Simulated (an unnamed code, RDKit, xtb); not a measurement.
# C4H4F2N2O: which of the isomers drawn lies lowest?, part 2 of 2

A sample of isomers of C4H4F2N2O is drawn. Aim: find which of them has the lowest free energy at 298.15 K, then its properties. The sample is small against all isomers, and the most stable one of this formula need not be in it.

xtb, the unnamed code and PySCF; isolated molecules.

## 10. c992a at MP2/def2-TZVPP

Contents of input.yaml:

```yaml
basis:
  gaussian: {orbitals: def2-TZVPP}
crystal:
  periodic: [false, false, false]
  atoms:
    - {symbol: C, position_ang: [-0.824653, -2.932808, 1.050540]}
    - {symbol: C, position_ang: [-0.332831, -0.770050, 0.383060]}
    - {symbol: C, position_ang: [0.386871, 0.964094, 1.363033]}
    - {symbol: C, position_ang: [0.302914, 1.293786, 0.037230]}
    - {symbol: F, position_ang: [0.303637, -3.649606, 1.001141]}
    - {symbol: F, position_ang: [-1.843471, -3.746980, 0.786565]}
    - {symbol: "N", position_ang: [-0.014360, -0.336398, 1.565550]}
    - {symbol: N, position_ang: [-0.165605, 0.153001, -0.588324]}
    - {symbol: O, position_ang: [-0.806043, -1.984874, 0.049243]}
    - {symbol: H, position_ang: [-0.926099, -2.470221, 2.043640]}
    - {symbol: H, position_ang: [0.718318, 1.590958, 2.188749]}
    - {symbol: H, position_ang: [0.527869, 2.204646, -0.510105]}
    - {symbol: H, position_ang: [-0.351715, 0.018005, -1.573140]}
correlation: {method: mp2, frozen_orbitals: {C: 1, F: 1, "N": 1, O: 1, H: 0}}
```

Launch:

```console
$ dft run input.yaml --threads 4 --pin off --max-ram 7830MiB --events-out events.jsonl --progress --plain --runs-dir runs
```

The program printed:

```text
Warning: RAYON_NUM_THREADS=4 ignored (pool sized by the plan → 4); use --threads N
Functional definition: HF
  name "HF"
  exchange = exact_x
  correlation = 0
2126 factors; integrals over basis functions are off by at most 1.2e-3 eV
mean field evaluation 1: about -14596.5696 eV, gradient 5.3e1 eV
mean field evaluation 2: about -14597.1070 eV, gradient 5.3e1 eV
mean field evaluation 4: about -14603.1020 eV, gradient 5.7e0 eV
mean field evaluation 8: about -14603.2081 eV, gradient 4.7e-1 eV
mean field -14603.20915488 eV, -536.6580380313 hartree, gradient 1.7e-6 eV, S^2 0.000000; 0 other end points of the search recorded, 0 dependent functions left out
9 core orbitals not correlated: weight in the atoms' cores, before any rotation towards them, 1.000 or more for the frozen orbitals, at most 0.000 for the correlated occupied ones
reference -14603.20915488 eV, -536.6580380313 hartree; 25, 25 occupied and 301, 301 virtual orbitals, 2126 factors
second order -47.61137039 eV of doubles, -0.00000000 eV of singles
Total energy: -14650.82052527 eV, -538.4077236210 hartree
```

Wall time 8.1 s (4 threads of Arm Neoverse V2, shared host); peak memory 1.2 GiB.

## 11. c098b at CCSD(T)/def2-SVP

Contents of input.yaml:

```yaml
crystal:
  periodic: [false, false, false]
  atoms:
    - {symbol: C, position_ang: [0.396740, -2.177666, -0.777454]}
    - {symbol: C, position_ang: [-0.209331, -0.279945, 0.380931]}
    - {symbol: C, position_ang: [0.468635, 0.736651, 1.004816]}
    - {symbol: C, position_ang: [-1.157296, 0.208542, 2.292326]}
    - {symbol: F, position_ang: [0.708711, -2.531157, -2.014037]}
    - {symbol: F, position_ang: [-0.610100, -2.976381, -0.354589]}
    - {symbol: N, position_ang: [-0.140862, 1.026675, 2.193815]}
    - {symbol: N, position_ang: [-1.250866, -0.612132, 1.209911]}
    - {symbol: O, position_ang: [-0.029807, -0.877715, -0.821782]}
    - {symbol: H, position_ang: [1.256365, -2.316518, -0.097605]}
    - {symbol: H, position_ang: [1.347058, 1.268861, 0.644470]}
    - {symbol: H, position_ang: [-1.860798, 0.157551, 3.123329]}
    - {symbol: H, position_ang: [-1.931089, -1.340062, 1.029981]}
basis:
  gaussian:
    orbitals: def2-SVP
total_charge: 0
magnetization:
  spin_polarized: false
correlation:
  method: ccsd_t
  frozen_orbitals: {C: 1, F: 1, "N": 1, O: 1, H: 0}
```

Launch:

```console
$ dft run input.yaml --threads 4 --pin off --max-ram 7830MiB --events-out events.jsonl --progress --plain --runs-dir runs
```

The program printed (excerpt; [...] marks lines left out):

```text
Warning: RAYON_NUM_THREADS=4 ignored (pool sized by the plan → 4); use --threads N
[... 2 set-up lines as earlier in the session ...]
[...]
1469 factors; integrals over basis functions are off by at most 1.3e-3 eV
[...]
mean field -14585.51363105 eV, -536.0077395250 hartree, gradient 1.3e-6 eV, S^2 0.000000; 0 other end points of the search recorded, 0 dependent functions left out
9 core orbitals not correlated: weight in the atoms' cores, before any rotation towards them, 1.000 or more for the frozen orbitals, at most 0.000 for the correlated occupied ones
reference -14585.51363105 eV, -536.0077395250 hartree; 25, 25 occupied and 112, 112 virtual orbitals, 1469 factors
second order -37.71440558 eV of doubles, -0.00000000 eV of singles
cycle   1  -37.49304716 eV  change    2.2e-1 eV  update   1.4e-1
[...]
cycle   9  -38.60206547 eV  change   -3.9e-5 eV  update   4.0e-5
perturbative correction -1.24802180 eV, -0.0458639553 hartree
Total energy: -14625.36371832 eV, -537.4722032207 hartree
```

Run time: 42 s. Hardware: 4 threads of Arm Neoverse V2, shared host; peak memory 1.5 GiB.

## 12. Free energies and the winner

Energies in kcal/mol from c992a; G adds the thermal terms to the CCSD(T)/def2-SVP + MP2/def2-TZVPP - MP2/def2-SVP energy. The columns left of the relaxed level are at the tight-binding geometries.

```
label            SMILES     spin  GFN2-xTB  HF/STO-3G  r2SCAN-D4/def2-SVP  PBE0-D3(BJ)/def2-SVP  HF/def2-SVP  MP2/def2-SVP  CCSD(T)/def2-SVP + MP2/def2-TZVPP - MP2/def2-SVP     G  share at equilibrium     T1
c992a  FC(F)Oc1ncc[nH]1  singlet       0.0        0.0                 0.0                   0.0          0.0           0.0                                               0.0   0.0               100.0 %  0.012
c098b  FC(F)Oc1cnc[nH]1  singlet       6.4        6.2                 6.2                   6.6          8.4           5.9                                               5.6   5.4               < 0.1 %  0.012
c827a  FC(F)Oc1cn[nH]c1  singlet      18.0       16.1                18.1                  18.3         24.4          17.8                                              17.9  17.9               < 0.1 %  0.012
```

Lowest found: c992a, `FC(F)Oc1ncc[nH]1`, a singlet. Bond lengths: C3–C4 1.369 Å, C1–F5 1.338 Å, C1–F6 1.331 Å, C2–N7 1.299 Å, C3–N7 1.376 Å, C2–N8 1.350 Å, C4–N8 1.383 Å, C1–O9 1.379 Å, C2–O9 1.346 Å, C1–H10 1.100 Å, C3–H11 1.088 Å, C4–H12 1.086 Å, N8–H13 1.011 Å. Some angles: C3–C4–N8 105.1°, C4–C3–N7 110.6°, F5–C1–F6 108.1°, F5–C1–O9 109.3°, F6–C1–O9 106.7°, C2–N7–C3 104.7°, N7–C2–N8 113.3°, N7–C2–O9 127.8°, N8–C2–O9 118.8°, C2–N8–C4 106.3°.

```xyz
13

C    -0.8247   -2.9328    1.0505
C    -0.3328   -0.7701    0.3831
C     0.3869    0.9641    1.3630
C     0.3029    1.2938    0.0372
F     0.3036   -3.6496    1.0011
F    -1.8435   -3.7470    0.7866
N    -0.0144   -0.3364    1.5655
N    -0.1656    0.1530   -0.5883
O    -0.8060   -1.9849    0.0492
H    -0.9261   -2.4702    2.0436
H     0.7183    1.5910    2.1887
H     0.5279    2.2046   -0.5101
H    -0.3517    0.0180   -1.5731
```

## 13. Summary of results

What follows sums up all 2 parts.

| quantity | value |
| --- | --- |
| lowest structure found | FC(F)Oc1ncc[nH]1, singlet |
| next finalist | FC(F)Oc1cnc[nH]1, singlet, 5.4 kcal/mol higher in G |
| share at equilibrium, among the finalists | 100.0 % |
| funnel | 9 starts, 9 minima at GFN2-xTB, 8 screening runs, 3 relaxed, 3 ranked |

In words: The search ends on `FC(F)Oc1ncc[nH]1`. The margin of 5.4 kcal/mol over the next finalist is beyond the usual error of the last level; it says nothing of structures that weren't ranked. GFN2-xTB, HF/STO-3G, r2SCAN-D4/def2-SVP, PBE0-D3(BJ)/def2-SVP, HF/def2-SVP and MP2/def2-SVP already put its bonding pattern lowest among the structures in one piece. The search is not exhaustive (a finite list of starts, one conformer a finalist), so a lower isomer can't be ruled out. Only 5 drawn patterns were tried, so whole families of isomers are missing, and the result ranks this sample alone. The lowest isomer need not be the one that is made and kept in a bottle, which depends on barriers.
